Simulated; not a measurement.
# Ga2Si3: one candidate structure, part 2 of 2

Aim: relax Ga2Si3 from this start, A-type sesquioxide type (P-3m1, No. 164), and see where it ends.

DFT PBE, scalar-relativistic, plane waves, PAW. The steps go on from the part before.

**4. The relaxation**

File input.yaml:

```yaml
crystal:
  lattice:
    - [3.8127348897, 0.0, 0.0]
    - [-1.9063674449, 3.3019252724, 0.0]
    - [0.0, 0.0, 7.3710554721]
  atoms:
    - { symbol: Ga, position: [0.3333333333, 0.6666666667, 0.1800271024] }
    - { symbol: Ga, position: [0.6666666667, 0.3333333333, 0.8199728976] }
    - { symbol: Si, position: [0.0, 0.0, 0.0] }
    - { symbol: Si, position: [0.3333333333, 0.6666666667, 0.5683774439] }
    - { symbol: Si, position: [0.6666666667, 0.3333333333, 0.4316225561] }
basis:
  ecutwfc: 420
kpoints:
  mp_grid: { grid: [12, 12, 6] }
hamiltonian:
  xc: pbe
scf:
  occupations: { method: gaussian, width: 0.1 }
output:
  forces: true
  stress: true
  eigenvalues: true
relax:
  adjacent_minimum: "off"
  f_tol: 0.01
  max_steps: 80
  cell: { stress_tol: 0.05 }
```

Command:

```console
$ dft run input.yaml --threads 1 --pin off --max-ram 2560MiB --backend cpu --events-out ev --progress --plain --runs-dir out
```

Log:

```text
Warning: RAYON_NUM_THREADS=1 ignored (pool sized by the plan → 1); use --threads N
Engine: dft, x86_64-unknown-linux-gnu
Pseudopotentials: kind: paw
Pseudopotential: Ga, paw, valence charge 13, recommended cutoff 420 eV (normal), Ga.paw
Pseudopotential: Si, paw, valence charge 4, recommended cutoff 420 eV (normal), Si.paw
Functional definition: PBE
  parameter kappa = 0.804
  parameter beta = 0.06672455060314922
  exchange = pbe_x(kappa = kappa, mu = beta*pi^2/3)
  correlation = pbe_c(beta = beta)
Crystal: 5 atoms, lattice volume = 92.797 Å³
Basis set: ecut = 420 eV, 1813 PW (Γ), exchange–correlation on 54×54×100 points (8 copies of the dense FFT grid, shifted against one another)
Bands: 24, of which v1, the nominal top of the filled ones, is band 19 counted from 1 (18 counted from 0)
Symmetry: 12 space group operations
Space group: P-3m1 (ITA 164), of the structure as read, at distance tolerance 4.5e-5 Å
k-points: 100 of 864
Non-local potential: Ga, projectors of the file, l = 0: 2, l = 1: 2, l = 2: 3, l = 3: 1
Non-local potential: Si, projectors of the file, l = 0: 2, l = 1: 2, l = 2: 2
PAW form: soft (Blöchl's): semilocal exchange-correlation on the pseudo side does not see the compensation charge
PAW one-centre angular grid: Ga, 590 points (default); XC on 64 Gauss nodes
PAW one-centre angular grid: Si, 110 points (default); XC on 64 Gauss nodes
Initial density: superposition of atomic densities (neutral atoms: chi_scale 0, normalization atom), corrected by the library's trained network
Initial wavefunctions: pseudopotential atomic-orbital guess
Functional: x = pbe(κ = 0.804, μ = 0.2195149727645171), c = pbe(β = 0.06672455060314922)
SCF iter   1: F=—  HF=-9472.147142 eV  |F-HF|=—  |Δ(HF+E_count)|=         —  Δρ=2.85e-3  dr2=6.45e-2  ethr=1.77e-3  ⟨swp⟩=6.0  Hψ=11360  notcnv=0
preconditioner: auto → Kerker (q_TF=auto, 2.351 Å⁻¹)  [metal: Δε(μ)=0.036 eV  Ē_g=12.442 eV  σ=0.100 eV  W_gap=0.20  n_scr=22 (ndim 8)  ℏωp=23.8 eV  f_vac=0.000  D(μ)=1.75/eV (n_scr^D=4)]
SCF iter   2: F=—  HF=-9472.140306 eV  |F-HF|=—  |Δ(HF+E_count)|=   6.84e-3  Δρ=1.99e-3  dr2=2.71e-2  ethr=1.70e-4  ⟨swp⟩=1.0  Hψ=3200  notcnv=0  defer=1
SCF iter   3: F=—  HF=-9472.138042 eV  |F-HF|=—  |Δ(HF+E_count)|=   2.26e-3  Δρ=1.69e-3  dr2=4.97e-3  ethr=7.12e-5  ⟨swp⟩=2.0  Hψ=4166  notcnv=0  defer=1
SCF iter   4: F=—  HF=-9472.135803 eV  |F-HF|=—  |Δ(HF+E_count)|=   2.24e-3  Δρ=6.80e-4  dr2=8.29e-4  ethr=1.31e-5  ⟨swp⟩=2.0  Hψ=4111  notcnv=0  defer=2
SCF iter   5: F=—  HF=-9472.135639 eV  |F-HF|=—  |Δ(HF+E_count)|=   1.64e-4  Δρ=3.55e-4  dr2=1.02e-4  ethr=2.18e-6  ⟨swp⟩=2.0  Hψ=4236  notcnv=0  defer=2
SCF iter   6: F=—  HF=-9472.135588 eV  |F-HF|=—  |Δ(HF+E_count)|=   5.03e-5  Δρ=1.33e-4  dr2=1.25e-5  ethr=2.67e-7  ⟨swp⟩=2.7  Hψ=4174  notcnv=0  defer=2
SCF iter   7: F=—  HF=-9472.135563 eV  |F-HF|=—  |Δ(HF+E_count)|=   2.56e-5  Δρ=3.89e-5  dr2=1.02e-6  ethr=3.29e-8  ⟨swp⟩=2.4  Hψ=4382  notcnv=0  defer=3
SCF iter   8: F=-9472.135562 eV  HF=-9472.135562 eV  |F-HF|=6.34e-8  |Δ(HF+E_count)|=   3.52e-7  Δρ=1.05e-5  dr2=5.58e-8  ethr=2.63e-10  ⟨swp⟩=5.6  Hψ=12454  notcnv=0
SCF 1 converged in 8 iterations: F = -9472.135562 eV  dr2 = 5.58e-8
relax step   1: F+E_penalty+E_count = -9472.13556227 eV  Δ(F+E_penalty+E_count) = +0.000e0 eV  max|allowed force component| = 7.571e-2 eV/Å  Δτ_max = 0.0000 Å  P = -0.044 GPa  Ω = 92.797 Å³  (8 SCF iters, dr2 threshold 1.00e-7 eV, accepted)
Crystal: 5 atoms, lattice volume = 92.900 Å³
Initial density: handed on by an earlier stage of this run
Initial wavefunctions: those handed on with the density
iter 1 solved again at ethr=1.43e-6 eV; its pass at ethr=3.10e-3 eV (dr2=5.44e-4 eV) is discarded
SCF iter   1: F=—  HF=-9472.136892 eV  |F-HF|=—  |Δ(HF+E_count)|=         —  Δρ=6.99e-4  dr2=5.64e-4  ethr=1.43e-6  ⟨swp⟩=2.0  Hψ=13307  notcnv=0
preconditioner: auto → Kerker (q_TF=auto, 2.351 Å⁻¹)  [metal: Δε(μ)=0.028 eV  Ē_g=12.398 eV  σ=0.100 eV  W_gap=0.16  n_scr=22 (ndim 8)  ℏωp=23.7 eV  f_vac=0.000  D(μ)=1.84/eV (n_scr^D=4)]
SCF iter   2: F=—  HF=-9472.136829 eV  |F-HF|=—  |Δ(HF+E_count)|=   6.28e-5  Δρ=4.02e-4  dr2=2.76e-4  ethr=1.43e-6  ⟨swp⟩=1.0  Hψ=2400  notcnv=0
SCF iter   3: F=—  HF=-9472.136741 eV  |F-HF|=—  |Δ(HF+E_count)|=   8.76e-5  Δρ=9.98e-5  dr2=1.77e-5  ethr=7.26e-7  ⟨swp⟩=2.1  Hψ=2879  notcnv=0
SCF iter   4: F=—  HF=-9472.136738 eV  |F-HF|=—  |Δ(HF+E_count)|=   3.26e-6  Δρ=6.33e-5  dr2=5.12e-6  ethr=4.66e-8  ⟨swp⟩=2.0  Hψ=4189  notcnv=0
SCF iter   5: F=—  HF=-9472.136736 eV  |F-HF|=—  |Δ(HF+E_count)|=   1.56e-6  Δρ=2.34e-5  dr2=8.57e-7  ethr=1.35e-8  ⟨swp⟩=2.0  Hψ=3462  notcnv=0
SCF iter   6: F=-9472.136737 eV  HF=-9472.136737 eV  |F-HF|=7.03e-9  |Δ(HF+E_count)|=   1.59e-7  Δρ=5.34e-6  dr2=2.69e-8  ethr=9.43e-10  ⟨swp⟩=5.3  Hψ=10064  notcnv=0
SCF 2 converged in 6 iterations: F = -9472.136737 eV  dr2 = 2.69e-8
relax step   2: F+E_penalty+E_count = -9472.13673655 eV  Δ(F+E_penalty+E_count) = -1.174e-3 eV  max|allowed force component| = 2.886e-2 eV/Å  Δτ_max = 0.0104 Å  P = -0.058 GPa  Ω = 92.900 Å³  energy of the carried Pulay correction = -2.263e-5 eV  (6 SCF iters, dr2 threshold 3.58e-7 eV, accepted)
Crystal: 5 atoms, lattice volume = 92.864 Å³
iter 1 solved again at ethr=1.99e-8 eV; its pass at ethr=3.10e-3 eV (dr2=7.57e-6 eV) is discarded
SCF iter   1: F=—  HF=-9472.136873 eV  |F-HF|=—  |Δ(HF+E_count)|=         —  Δρ=1.28e-4  dr2=7.81e-6  ethr=1.99e-8  ⟨swp⟩=2.8  Hψ=13302  notcnv=0
preconditioner: auto → Kerker (q_TF=auto, 2.351 Å⁻¹)  [metal: Δε(μ)=0.031 eV  Ē_g=12.405 eV  σ=0.100 eV  W_gap=0.17  n_scr=22 (ndim 8)  ℏωp=23.8 eV  f_vac=0.000  D(μ)=1.83/eV (n_scr^D=4)]
SCF iter   2: F=—  HF=-9472.136842 eV  |F-HF|=—  |Δ(HF+E_count)|=   3.04e-5  Δρ=7.13e-5  dr2=2.89e-6  ethr=1.99e-8  ⟨swp⟩=1.0  Hψ=2400  notcnv=0
SCF iter   3: F=—  HF=-9472.136842 eV  |F-HF|=—  |Δ(HF+E_count)|=   4.12e-7  Δρ=1.17e-5  dr2=3.53e-7  ethr=7.61e-9  ⟨swp⟩=2.4  Hψ=4282  notcnv=0
SCF iter   4: F=—  HF=-9472.136842 eV  |F-HF|=—  |Δ(HF+E_count)|=   1.30e-8  Δρ=9.74e-6  dr2=9.30e-8  ethr=9.29e-10  ⟨swp⟩=2.1  Hψ=4172  notcnv=0
SCF iter   5: F=-9472.136842 eV  HF=-9472.136842 eV  |F-HF|=4.39e-9  |Δ(HF+E_count)|=   6.97e-8  Δρ=2.78e-6  dr2=1.74e-8  ethr=1.37e-10  ⟨swp⟩=4.0  Hψ=8493  notcnv=0
SCF 3 converged in 5 iterations: F = -9472.136842 eV  dr2 = 1.74e-8
relax step   3: F+E_penalty+E_count = -9472.13684187 eV  Δ(F+E_penalty+E_count) = -1.053e-4 eV  max|allowed force component| = 1.251e-2 eV/Å  Δτ_max = 0.0021 Å  P = -0.026 GPa  Ω = 92.864 Å³  energy of the carried Pulay correction = -1.461e-5 eV  (5 SCF iters, dr2 threshold 5.21e-8 eV, accepted)
Crystal: 5 atoms, lattice volume = 92.844 Å³
iter 1 solved again at ethr=5.85e-8 eV; its pass at ethr=3.10e-3 eV (dr2=2.22e-5 eV) is discarded
SCF iter   1: F=—  HF=-9472.136921 eV  |F-HF|=—  |Δ(HF+E_count)|=         —  Δρ=1.01e-4  dr2=2.32e-5  ethr=5.85e-8  ⟨swp⟩=2.0  Hψ=13030  notcnv=0
preconditioner: auto → Kerker (q_TF=auto, 2.351 Å⁻¹)  [metal: Δε(μ)=0.044 eV  Ē_g=12.405 eV  σ=0.100 eV  W_gap=0.24  n_scr=22 (ndim 8)  ℏωp=23.8 eV  f_vac=0.000  D(μ)=1.84/eV (n_scr^D=4)]
SCF iter   2: F=—  HF=-9472.136892 eV  |F-HF|=—  |Δ(HF+E_count)|=   2.89e-5  Δρ=5.69e-5  dr2=7.62e-6  ethr=5.85e-8  ⟨swp⟩=1.0  Hψ=2400  notcnv=0
SCF iter   3: F=—  HF=-9472.136885 eV  |F-HF|=—  |Δ(HF+E_count)|=   6.14e-6  Δρ=6.97e-6  dr2=1.52e-7  ethr=2.01e-8  ⟨swp⟩=2.0  Hψ=2741  notcnv=0
SCF iter   4: F=—  HF=-9472.136885 eV  |F-HF|=—  |Δ(HF+E_count)|=   1.58e-8  Δρ=3.41e-6  dr2=1.14e-8  ethr=4.00e-10  ⟨swp⟩=2.0  Hψ=4272  notcnv=0
SCF iter   5: F=-9472.136885 eV  HF=-9472.136885 eV  |F-HF|=2.56e-9  |Δ(HF+E_count)|=   5.81e-9  Δρ=1.75e-6  dr2=3.17e-9  ethr=2.57e-11  ⟨swp⟩=4.0  Hψ=8553  notcnv=0
SCF 4 converged in 5 iterations: F = -9472.136885 eV  dr2 = 3.17e-9
relax step   4: F+E_penalty+E_count = -9472.13688544 eV  Δ(F+E_penalty+E_count) = -4.357e-5 eV  max|allowed force component| = 1.156e-3 eV/Å  Δτ_max = 0.0013 Å  P = +0.006 GPa  Ω = 92.844 Å³  energy of the carried Pulay correction = -1.032e-5 eV  (5 SCF iters, dr2 threshold 9.78e-9 eV, accepted)
Initial wavefunctions: pseudopotential atomic-orbital guess (no wavefunctions were taken with the density)
iter 1 solved again at ethr=5.47e-7 eV; its pass at ethr=3.10e-3 eV (dr2=2.08e-4 eV) is discarded
SCF iter   1: F=—  HF=-9472.136787 eV  |F-HF|=—  |Δ(HF+E_count)|=         —  Δρ=1.42e-4  dr2=3.92e-7  ethr=5.47e-7  ⟨swp⟩=2.5  Hψ=16593  notcnv=0
eigensolver tolerance schedule: the retry pair's looser diagonalisation over-reported the residual by 529.65 of it (diagonalisation noise at 0.10 of the residual, at the tolerance the schedule requests for it); recorded, not acted on — ethr = c·dr2/N_el stays at c = 1.0e-1
preconditioner: auto → Kerker (q_TF=auto, 2.351 Å⁻¹)  [metal: Δε(μ)=0.043 eV  Ē_g=12.405 eV  σ=0.100 eV  W_gap=0.24  n_scr=22 (ndim 8)  ℏωp=23.8 eV  f_vac=0.000  D(μ)=1.84/eV (n_scr^D=4)]
SCF iter   2: F=—  HF=-9472.136862 eV  |F-HF|=—  |Δ(HF+E_count)|=   7.51e-5  Δρ=7.19e-5  dr2=1.03e-7  ethr=1.03e-9  ⟨swp⟩=2.0  Hψ=4275  notcnv=0
SCF iter   3: F=—  HF=-9472.136898 eV  |F-HF|=—  |Δ(HF+E_count)|=   3.61e-5  Δρ=3.85e-6  dr2=5.71e-9  ethr=2.70e-10  ⟨swp⟩=2.0  Hψ=3400  notcnv=0
SCF iter   4: F=—  HF=-9472.136898 eV  |F-HF|=—  |Δ(HF+E_count)|=   1.46e-8  Δρ=6.99e-7  dr2=3.97e-10  ethr=1.50e-11  ⟨swp⟩=2.0  Hψ=4006  notcnv=0
SCF iter   5: F=—  HF=-9472.136898 eV  |F-HF|=—  |Δ(HF+E_count)|=   1.03e-9  Δρ=2.01e-7  dr2=1.11e-10  ethr=1.00e-12  ⟨swp⟩=4.8  Hψ=9584  notcnv=0
SCF iter   6: F=-9472.136898 eV  HF=-9472.136898 eV  |F-HF|=0.00e0  |Δ(HF+E_count)|=  1.46e-11  Δρ=7.21e-8  dr2=5.66e-12  ethr=1.00e-12  ⟨swp⟩=4.0  Hψ=7493  notcnv=0
SCF 5 converged in 6 iterations: F = -9472.136898 eV  dr2 = 5.66e-12
relax step   5: F+E_penalty+E_count = -9472.13689833 eV  Δ(F+E_penalty+E_count) = -1.290e-5 eV  max|allowed force component| = 1.156e-3 eV/Å  Δτ_max = 0.0000 Å  P = +0.006 GPa  Ω = 92.844 Å³  stress off target by 3.45e-2 GPa  SCF on the basis re-selected at this cell (its energy is not comparable with the rows above)  (6 SCF iters)
basis re-selected at this cell: Δ(F+E_penalty+E_count) = -1.290e-5 eV, ΔP = +0.000 GPa vs the last step (what re-selecting the basis moved, of the pressure what is left beyond the Pulay correction that the steps carried, after the strain that the cell walked since its last selection, with what the two solves' SCF thresholds leave and, on support functions, any second-order correction that the steps lacked; it is no measure of the basis error at this ecutwfc). This SCF's stress stands 3.45e-2 GPa from its target on what of the cell is left free (relax.cell.stress_tol is 5.00e-2 GPa) and its largest allowed force component is 1.16e-3 eV/Å (relax.f_tol is 1.00e-2 eV/Å): within both
SCF converged after 6 iterations
Free energy (F): -9472.136898 eV
Harris-Foulkes:  -9472.136898 eV  (|F-HF|=0.00e0)
Internal energy: -9472.127718 eV  (E = F + TS)
E sigma→0 (E₀):  -9472.132308 eV
Entropy (-TS):   -0.009180 eV (-1.836 meV/atom)
Fermi energy:    8.327791 eV
--- Per-component energies (eV) ---
  E_band       = -69.661973
  E_kinetic    = 348.443010
  E_local      = -4460.004634  (includes V_loc(G=0)·N_el)
  E_nonlocal   = 923.365661
  E_hartree    = 2097.772423
  E_xc         = -303.730886
  E_vxc        = -255.864331  (∫ρ·V_xc dr)
  E_paw        = -5510.355330  (= ΣΔE_a)
  E_vpaw       = -821.146268  (= ΣTr[D̂ρ^β])
  E_aug_tail   = -0.000237  (compensation charges beyond the density's cutoff)
  E_ewald      = -2567.617725
  E_smearing   = -0.009180  (= −TS)
  E_closure    = -0.000000  (closes the sum)
  Σ components = -9472.136898   (vs F -9472.136898, Δ=0.00e0)
--- Forces (eV/Å), atoms counted from 1 ---
  atom   1  Ga     0.00000000    -0.00000000    -0.00033422
  atom   2  Ga    -0.00000000     0.00000000     0.00033422
  atom   3  Si     0.00000000     0.00000000     0.00000000
  atom   4  Si    -0.00000000    -0.00000000    -0.00115626
  atom   5  Si     0.00000000    -0.00000000     0.00115626
  max |Σ_I F_I| component: 3.47e-17 eV/Å
--- Stress (GPa, compression-positive) ---
       -0.008165      -0.000000       0.000000
       -0.000000      -0.008165       0.000000
       -0.000000       0.000000       0.034540
  P = ⅓ Tr σ = 0.0061 GPa (0.061 kbar)
--- Band table (eV; the first three rows and the last of 100) ---
  k-point 0: bands = ["-6.5175", "-6.5175", "-6.5121", "-6.5043", "-6.5041", "-6.5041", "-6.4682", "-6.4682", "-6.4354", "-6.4354", "-3.8822", "-1.9100", "0.0118", "6.3363", "7.0319", "7.3006", "7.3006", "9.1333", "9.1333", "9.4031", "11.1658", "11.1658", "11.4627", "11.4627"]
  k-point 1: bands = ["-6.5178", "-6.5178", "-6.5160", "-6.5038", "-6.5038", "-6.5000", "-6.4682", "-6.4682", "-6.4355", "-6.4355", "-3.8269", "-2.1629", "0.4184", "5.1492", "7.3075", "7.3075", "8.1877", "9.1609", "9.1609", "9.4613", "11.1125", "11.1125", "11.2462", "11.2462"]
  k-point 2: bands = ["-6.5202", "-6.5183", "-6.5183", "-6.5032", "-6.5032", "-6.4947", "-6.4683", "-6.4683", "-6.4355", "-6.4355", "-3.6816", "-2.5870", "1.3213", "3.7504", "7.3216", "7.3216", "9.0771", "9.2236", "9.2236", "9.9264", "10.8657", "10.8657", "11.0766", "11.0766"]
  k-point 99: bands = ["-6.5842", "-6.5285", "-6.5285", "-6.4862", "-6.4822", "-6.4822", "-6.4608", "-6.4380", "-6.4375", "-6.4375", "-0.0697", "-0.0697", "1.0144", "1.9706", "1.9706", "3.3152", "6.3845", "6.3845", "6.9267", "7.2965", "7.2965", "9.3518", "14.0851", "14.0851"]
--- Relaxed structure (4 steps of the walk, 4 accepted, 1 SCFs on fresh bases) ---
  F+E_penalty+E_count = -9472.13689833 eV   max|allowed force component| = 1.156e-3 eV/Å   (the final SCF, on the basis selected at the relaxed cell)
  cell:  # Å, volume = 92.8440 Å³
    - [3.8045485799246377, 2.880554717839086e-11, -1.7276503423733322e-34]
    - [-1.902274289987265, 3.2948357201323444, -3.2637070620395736e-19]
    - [5.514590947975146e-30, -7.285739020247956e-19, 7.406569070529033]
  atoms:
    - { symbol: Ga, position: [0.33333333333333326, 0.6666666666666666, 0.17903168813556827] }
    - { symbol: Ga, position: [0.6666666666666666, 0.33333333333333326, 0.8209683118644315] }
    - { symbol: Si, position: [-7.72433814989636e-35, 6.44032639000758e-35, -7.060278473861169e-20] }
    - { symbol: Si, position: [0.33333333333333326, 0.6666666666666666, 0.5683091896851302] }
    - { symbol: Si, position: [0.6666666666666666, 0.33333333333333326, 0.43169081031486967] }
```

Run time: 66 s. Hardware: 1 thread of AMD EPYC 7R43 (Zen 3), shared host; peak memory 0.54 GiB.

The steps of the relaxation:

| step | energy from step 1 (eV/cell) | largest force component (eV/Å) | pressure (GPa) | volume (Å³) |
| --- | --- | --- | --- | --- |
| 1 | 0.0000 | 0.0757 | -0.04 | 92.80 |
| 2 | -0.0012 | 0.0289 | -0.06 | 92.90 |
| 3 | -0.0013 | 0.0125 | -0.03 | 92.86 |
| 4 | -0.0013 | 0.0012 | 0.01 | 92.84 |
| 5 | -0.0013 | 0.0012 | 0.01 | 92.84 |

Step 1 is the start. Step 5 repeats the geometry before it on a plane-wave basis chosen anew for that cell, so its energy need not be comparable with the rows above.

|  | before | after | change |
| --- | --- | --- | --- |
| a (Å) | 3.813 | 3.805 | -0.2 % |
| b (Å) | 3.813 | 3.805 | -0.2 % |
| c (Å) | 7.371 | 7.407 | +0.5 % |
| volume (Å³/atom) | 18.56 | 18.57 | +0.1 % |
| shortest distance (Å) | 2.421 | 2.418 | -0.1 % |
| space group (0.01 Å) | P-3m1 | P-3m1 | same |

The run keeps the 12 symmetry operations of the start, so it could not have lowered the symmetry.

**5. Results**

The summary covers parts 1 to 2. Changes of volume or cell count from the first structure of part 1.

Formation energies count from the elements, computed with the same settings in runs not shown here.

```
                          quantity                                                                       value
                              cell  a = 3.805 Å, b = 3.805 Å, c = 7.407 Å, α = 90.00°, β = 90.00°, γ = 120.00°
                       space group                                                             P-3m1 (No. 164)
                            volume                                                               18.57 Å³/atom
                   gap on the mesh                                                                none (metal)
formation energy from the elements                                                              +0.267 eV/atom
```

**Reading.** The space group stayed P-3m1, and from the first guess the volume went from 15.61 to 18.57 Å³/atom. The formation energy of +0.27 eV/atom is positive, so the elements lie lower than this structure; another structure of the compound can lie lower.
